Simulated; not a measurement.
# BaZn2P2: a single-point run

Aim: a sound single-point run of BaZn2P2. The structure is shown as the input types it.

Program: an electronic-structure code. Level of theory: density functional or hybrid calculation with the settings of its input, plane waves (as first typed). These are calculated values, not measurements.

3 further runs of the same task are left out: 3 that didn't finish.

### Step 1. The starting structure

Symmetry: I4/mmm, No. 139, tetragonal system. The conventional cell has a = 4.001 Å, b = 4.001 Å, c = 13.286 Å, α = 90.00°, β = 90.00°, γ = 90.00°. Around Ba (site symmetry 4/mmm) lie 8 P at 3.40 Å and 8 Zn at 3.88 Å. Zn (site symmetry -4m2) is surrounded by 4 P at 2.47 Å and 4 Zn at 2.83 Å. P (site symmetry 4mm) has 4 Zn at 2.47 Å and 4 Ba at 3.40 Å as nearest neighbours.

The input asks for a charge of -0.05 e on the cell.

Structure file:

```
Ba Zn P
1.0
    -2.00063    2.00063    6.64279
     2.00063   -2.00063    6.64279
     2.00063    2.00063   -6.64279
Ba Zn P
1 2 2
Cartesian
  0.0000 0.0000 0.0000
  0.0000 2.0006 3.3214
  2.0006 0.0000 3.3214
  0.0000 0.0000 4.7639
  0.0000 0.0000 8.5217
```

### Step 2. Running it

Input file input.yaml:

```yaml
crystal:
  lattice:
    - [-2.0006273496, 2.0006273496, 6.6427948566]
    - [2.0006273496, -2.0006273496, 6.6427948566]
    - [2.0006273496, 2.0006273496, -6.6427948566]
  atoms:
    - { symbol: Ba, position: [0.0, 0.0, 0.0] }
    - { symbol: Zn, position: [0.75, 0.25, 0.5] }
    - { symbol: Zn, position: [0.25, 0.75, 0.5] }
    - { symbol: P, position: [0.3585751739, 0.3585751739, 0.0] }
    - { symbol: P, position: [0.6414248261, 0.6414248261, 0.0] }
kpoints:
  mp_grid: { grid: [6, 6, 6] }
hamiltonian:
  xc: r2scan
scf:
  occupations: { method: fermi_dirac, width: 0.02 }
  n_extra_bands: 5
  max_iter: 99
output:
  forces: true
  stress: true
  eigenvalues: true
total_charge: -0.05
```

Command:

```bash
dft run input.yaml --threads 4 --pin off --max-ram 4608MiB --backend cpu --events-out ev --progress --plain --runs-dir out
```

**Question.** How will this run end, and is anything wrong with its input?

The program finished normally. That alone doesn't make the input a sound one.

Look at the input: total_charge is -0.05. The net charge is not the one intended, so the run treats another number of electrons.

The test: delete total_charge (the default then holds).

Cost: of two timed runs behind this (inputs of 5 atoms), the shorter took 8.8 s of wall time and the longer 8.9 s, on 4 threads (processor not recorded). For example: r2SCAN single point, 8.8 s. The program was a development build.
